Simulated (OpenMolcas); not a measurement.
# SiSbH5 (SbH2(SiH3)): CCSD(T)/ANO-R1 (DKH4)

Aim: the vertical ionisation energy of SiSbH5 (SbH2(SiH3)) at CCSD(T)/ANO-R1 (DKH4), from 2 runs. 

The calculation is run with OpenMolcas 26.06.

5 further runs of the same task are left out: 5 set aside as unsound or not needed.

### Step 1. The structure to begin with

The species is SiSbH5 (7 atoms), meant as a singlet with charge 0. SMILES: `[H][Sb]([H])[SiH3]`. The shape comes from GFN2-xTB, which is rough for such elements, and wasn't checked as a minimum.

Bond lengths: Sb1–Si4 2.534 Å, Sb1–H2 1.692 Å, Sb1–H3 1.692 Å, Si4–H5 1.461 Å, Si4–H6 1.463 Å, Si4–H7 1.462 Å. Angles: Sb1–Si4–H5 116.5°, Sb1–Si4–H6 108.6°, Sb1–Si4–H7 109.3°, H2–Sb1–Si4 90.4°, H3–Sb1–Si4 90.9°, H5–Si4–H6 107.3°, H5–Si4–H7 107.4°, H6–Si4–H7 107.3°, H2–Sb1–H3 88.4°.

### Step 2. A single-point energy at CCSD(T)/ANO-R1 (DKH4)

geom.xyz

```xyz
7

Sb     0.597850     1.098380     1.155690
H      1.971330     1.047760     0.168440
H     -0.060380     2.246590     0.101670
Si    -0.451710    -0.784440    -0.176280
H     -0.495060    -0.611890    -1.626310
H     -1.828920    -0.967870     0.281020
H      0.266890    -2.028520     0.095770
```

calc.input

```
* H5SbSi CCSD(T)

&GATEWAY
 Coord=geom.xyz
 Basis=ANO-R1
 Group=NoSym

&SEWARD
 Relativistic=R04O02
 Expert

&SCF
 PrOrbitals=1 2

&RASSCF
 FileOrb=$Project.ScfOrb
 Spin=1
 Nactel=0 0 0
 Inactive=35
 Ras2=0
 OutOrbitals=Canonical
 OrbListing=Nothing

&MOTRA
 JobIph
 Frozen=23

&CCSDT
 CCT
 Triples=2
 Iterations=50
 Extrapolation=5 4
```

Started as:

```
$ export MOLCAS_MEM=1860
$ pymolcas calc.input > calc.log
```

Log:

```text
--- Start Module: gateway ---

                                              &GATEWAY

                       available to each process: 1.9 GB of memory, 1 thread

++    Symmetry information:
      ---------------------

                    Character Table for C1

                             E
                    a        1  x, y, xy, Rz, z, xz, Ry, yz, Rx, I
--

++    Basis set information:
      ----------------------

      Basis set label: SB.ANO-R...6S5P3D1F.

      Electronic valence basis set:
      ------------------
      Associated Effective Charge  51.000000 au
      Associated Actual Charge     51.000000 au
      Nuclear Model: Finite nucleus - Gaussian distribution
        Gaussian exponent, Xi/bohr**(-2):  1.89752E+08

      Shell  nPrim  nBasis  Cartesian Spherical Contaminant
         s      23       6        X
         p      18       5        X
         d      12       3                 X
         f       6       1                 X

      Basis set label: H.ANO-R...2S1P.

      Electronic valence basis set:
      ------------------
      Associated Effective Charge   1.000000 au
      Associated Actual Charge      1.000000 au
      Nuclear Model: Finite nucleus - Gaussian distribution
        Gaussian exponent, Xi/bohr**(-2):  2.12482E+09

      Shell  nPrim  nBasis  Cartesian Spherical Contaminant
         s       7       2        X
         p       4       1        X

      Basis set label: SI.ANO-R...4S3P1D.

      Electronic valence basis set:
      ------------------
      Associated Effective Charge  14.000000 au
      Associated Actual Charge     14.000000 au
      Nuclear Model: Finite nucleus - Gaussian distribution
        Gaussian exponent, Xi/bohr**(-2):  4.34677E+08

      Shell  nPrim  nBasis  Cartesian Spherical Contaminant
         s      16       4        X
         p      11       3        X
         d       7       1                 X

      Basis set label: H.ANO-R...2S1P.

      Electronic valence basis set:
      ------------------
      Associated Effective Charge   1.000000 au
      Associated Actual Charge      1.000000 au
      Nuclear Model: Finite nucleus - Gaussian distribution
        Gaussian exponent, Xi/bohr**(-2):  2.12482E+09

      Shell  nPrim  nBasis  Cartesian Spherical Contaminant
         s       7       2        X
         p       4       1        X
--

++    Molecular structure info:
      -------------------------

                    ************************************************
                    **** Cartesian Coordinates / bohr, angstrom ****
                    ************************************************

     Center  Label                x              y              z                     x              y              z
        1      SB1              1.129773       2.075637       2.183938              0.597850       1.098380       1.155690
        2      H2               3.725274       1.979979       0.318305              1.971330       1.047760       0.168440
        3      H3              -0.114102       4.245440       0.192128             -0.060380       2.246590       0.101670
        4      SI4             -0.853608      -1.482377      -0.333121             -0.451710      -0.784440      -0.176280
        5      H5              -0.935528      -1.156305      -3.073280             -0.495060      -0.611890      -1.626310
        6      H6              -3.456158      -1.829009       0.531051             -1.828920      -0.967870       0.281020
        7      H7               0.504349      -3.833347       0.180979              0.266890      -2.028520       0.095770

                    ***************************************
                    *    InterNuclear Distances / bohr    *
                    ***************************************

               1 SB1           2 H2            3 H3            4 SI4           5 H5            6 H6
    1 SB1      0.000000
    2 H2       3.197868        0.000000
    3 H3       3.197275        4.459712        0.000000
    4 SI4      4.788408        5.777407        5.799193        0.000000
    5 H5       6.507631        6.562180        6.365256        2.760708        0.000000
    6 H6       6.245723        8.131827        6.941408        2.764093        4.449417        0.000000
    7 H7       6.270494        6.647404        8.102432        2.763224        4.453090        4.452588

               7 H7
    7 H7       0.000000

                    *******************************************
                    *    InterNuclear Distances / angstrom    *
                    *******************************************

               1 SB1           2 H2            3 H3            4 SI4           5 H5            6 H6
    1 SB1      0.000000
    2 H2       1.692239        0.000000
    3 H3       1.691925        2.359978        0.000000
    4 SI4      2.533916        3.057272        3.068801        0.000000
    5 H5       3.443690        3.472556        3.368348        1.460904        0.000000
    6 H6       3.305094        4.303178        3.673235        1.462695        2.354530        0.000000
    7 H7       3.318203        3.517655        4.287622        1.462235        2.356474        2.356208

               7 H7
    7 H7       0.000000

                    **************************************
                    *    Valence Bond Angles / degree    *
                    **************************************
                          Atom centers                 Phi
                      5 H5       4 SI4      6 H6       107.29
                      5 H5       4 SI4      7 H7       107.44
                      6 H6       4 SI4      7 H7       107.33
--

[... 11 lines left out ...]
 ###    WARNING:  EXPERT option is ON!                                       ###
[... 54 lines left out ...]
      Nuclear repulsion energy =  226.93372286
[... 40 lines left out ...]
++ Convergence information
                                   SCF        iterations: Energy and convergence statistics
[... 17 lines left out ...]
       Convergence after  10 Iterations
[... 3 lines left out ...]
 *                                             SCF/KS-DFT Program, Final results                                             *
 *                                                       Final Results                                                       *
[... 146 lines left out ...]
      Dipole Moment (debye):
[... 37 lines left out ...]
      Nuclear repulsion energy =  226.93372286
[... 68 lines left out ...]
                                         RASSCF iterations: Energy and convergence statistics
[... 9 lines left out ...]
      Convergence after  4 iterations
[... 2 lines left out ...]
      Natural orbitals and occupation numbers for root  1
[... 2 lines left out ...]
      *                                                    Final results                                                     *
[... 2 lines left out ...]
++    Final optimization conditions:
[... 3 lines left out ...]
      RASSCF energy for state  1                  -6770.02326832
[... 9 lines left out ...]
      Final state energy(ies):
[... 2 lines left out ...]
::    RASSCF root number  1 Total energy:  -6770.02326832
      Von Neumann Entropy (Root   1) = -0.00000
[... 28 lines left out ...]
      Dipole Moment (debye):
[... 74 lines left out ...]
      Natural orbitals for root   1 are written to the RASORB.1 file
      Spin density orbitals for root   1 are written to the SPDORB.1 file
[... 10 lines left out ...]
      *** WARNING: Default frozen orbitals is overwritten by user input.
[... 19 lines left out ...]
      Nuclear repulsion energy =  226.93372286
[... 31 lines left out ...]
      Symmetry species                           1
      Frozen orbitals                           23
      Deleted orbitals                           0

      Wave function specifications from previous RASSCF:
      --------------------------------------------------

      Number of closed shell electrons          70
      Number of electrons in active shells       0
      Max number of holes in RAS1 space          0
      Max number of electrons in RAS3 space      0
      Number of inactive orbitals               35
      Number of active orbitals                  0
      Number of secondary orbitals              51
      Spin quantum number                      0.0
      State symmetry                             1
      Number of configuration state fnc.         1
      Number of root(s) available                1
      CI root used                               1
      This is a closed shell RHF reference function

      Orbital specifications from previous RASSCF:
      --------------------------------------------

      Symmetry species                           1
      Frozen orbitals                            0
      Inactive orbitals                         35
      Active orbitals                            0
      Secondary orbitals                        51
      Deleted orbitals                           0
      Number of basis functions                 86

      SCF energy:  -6770.02326832
      -----------

      Required WRK size-sum :              1508373

      Wave function specifications:
      -----------------------------

      Spin mutiplicity                           1
      State symmetry                             1

      Orbital specifications:
      -----------------------

      Symmetry species                           1
      Total no. of orbitals                     63
      No. of occupied orbitals with alpha spin  12
      No. of occupied orbitals with beta spin   12
      No. of virtual orbitals with alpha spin   51
      No. of virtual orbitals with beta spin    51

      Methods and options:
      --------------------

      Max no. of iterations                  50
      Type of denominators                  diagonal Fock matrix elements
      energy convergence criterium                0.00000010000000

 DIIS EXTRAPOLATION USED     : YES
 FIRST ITERATION OF EXT.     :  5
 EXTRAPOLATION CYCLE         :  4

 SPIN ADAPTATION             : NONE
 RST. INF. WILL BE SAVED IN  : RSTART
 PREFERENCE MATRIX MULT.     : NORMAL
 DENOMINATOR SHIFT FOR OCC.  :      0.00000
 DENOMINATOR SHIFT FOR VIRT. :      0.00000
 LEVEL OF OUTPUT PRINTING    : MINIMAL
 INPUT/OUTPUT HANDLING       : Standard SQ
 MATRIX OPERATIONS           : ESSL

  nProcs, myRank                    1                    0
  Basic Work space requirements    :              2505672
  Max Size            232498275
  Final Work space requirements    :              2878758
  Allocation of work space   : Done

      Iteration       Total enegy      Corr. energy      Difference
          1        -6770.58496515      -0.56169683      -0.56169683
          2        -6770.57486304      -0.55159472       0.01010211
          3        -6770.59003735      -0.56676902      -0.01517430
[... 9 lines of this table left out ...]
         13        -6770.59309669      -0.56982836      -0.00000003
      Convergence after                    14  Iterations

      Total energy (diff) :   -6770.59309669      -0.00000003
      Correlation energy  :        -0.5698283643968
      Reference energy    :     -6770.0232683234080
      E1aa   contribution :       0.00000000
      E1bb   contribution :       0.00000000
      E2aaaa contribution :      -0.08067190
      E2bbbb contribution :      -0.08067190
      E2abab contribution :      -0.40848456

 Five largest amplitudes of :T1aa
  SYMA   SYMB   SYMI   SYMJ     A      B      I      J     VALUE
    1      0      1      0      1      0     12      0    -0.0182275903
    1      0      1      0      3      0     10      0    -0.0165071062
    1      0      1      0      7      0     12      0     0.0134508980
    1      0      1      0      3      0      8      0     0.0118221727
    1      0      1      0     14      0     12      0     0.0104790426
 Euclidian norm is :     0.0525123218

 Five largest amplitudes of :T1bb
  SYMA   SYMB   SYMI   SYMJ     A      B      I      J     VALUE
    1      0      1      0      1      0     12      0    -0.0182275903
    1      0      1      0      3      0     10      0    -0.0165071062
    1      0      1      0      7      0     12      0     0.0134508980
    1      0      1      0      3      0      8      0     0.0118221727
    1      0      1      0     14      0     12      0     0.0104790426
 Euclidian norm is :     0.0525123218

 Five largest amplitudes of :T2aaaa
  SYMA   SYMB   SYMI   SYMJ     A      B      I      J     VALUE
    1      1      1      1     42     41      3      2     0.0133172908
    1      1      1      1     47     42      2      1    -0.0132116412
    1      1      1      1     45     40      5      3     0.0125485166
    1      1      1      1     15      3     11     10     0.0124443628
    1      1      1      1     11      5      9      8    -0.0105711133
 Euclidian norm is :     0.1359682514

 Five largest amplitudes of :T2bbbb
  SYMA   SYMB   SYMI   SYMJ     A      B      I      J     VALUE
    1      1      1      1     42     41      3      2     0.0133172908
    1      1      1      1     47     42      2      1    -0.0132116412
    1      1      1      1     45     40      5      3     0.0125485166
    1      1      1      1     15      3     11     10     0.0124443628
    1      1      1      1     11      5      9      8    -0.0105711133
 Euclidian norm is :     0.1359682514

 Five largest amplitudes of :T2abab
  SYMA   SYMB   SYMI   SYMJ     A      B      I      J     VALUE
    1      1      1      1      3      3     10     10    -0.0456805761
    1      1      1      1      2      2     12     12    -0.0445852699
    1      1      1      1      3      3     11     11    -0.0376990833
    1      1      1      1      5      5      8      8    -0.0290857572
    1      1      1      1      3      3     12     12    -0.0285540908
 Euclidian norm is :     0.4033315546

      Happy Landing!

  **********************************
   Triples Contribution Calculation
  **********************************

 NORB  63
 NOA   12
 NOB   12
 NVA   51
 NVB   51

 NUMBER OF IRREPS             :  1
 MULTIPLICITY                 :  1
 OVERALL SYMMETRY STATE       :  1
 METHOD                       : CCSD+T(CCSD)+<T3(1)WT1> = CCSD(T)
 TYPE OF DENOMINATOR          : DIAGONAL
 SPIN ADAPTATION             : NONE
 CCSD RESULTS LOAD FROM FILE : RSTART
 PREFERENCE MATRIX MULT.     : NORMAL
 DENOMINATOR SHIFT FOR OCC.  :  0.00000E+00
 DENOMINATOR SHIFT FOR VIRT. :  0.00000E+00
 LEVEL OF OUTPUT PRINTING    : MINIMAL
 INPUT/OUTPUT HANDLING       : Standard SQ
 MATRIX HANDLING             : ESSL
 IJ CYCLE SEGMENTED          : NO

  Work space requirements :              1964916
  Allocation of work space : Done
       CCSD     =     -6770.5930966878041
       T3 corr. =        -0.0096708031300
       CCSD + T3=     -6770.6027674909346
  T3 energy decomposition into spin parts
  Eaaa =  -2.4848207394335910E-004
  Eaab =  -4.5869194910609394E-003
  Eabb =  -4.5869194910609394E-003
  Ebbb =  -2.4848207394335904E-004

      Happy Landing!

--- Stop Module: ccsdt /rc=_RC_ALL_IS_WELL_ ---
--- Module ccsdt spent 16 seconds ---

.##################.
.# Happy landing! #.
.##################.

    Timing: Wall=35.26 User=32.21 System=2.67
```

Wall time 36 s (1 thread of Arm Neoverse V2, shared host); peak memory 0.52 GiB.

(Part 1 of 2 ends here.)
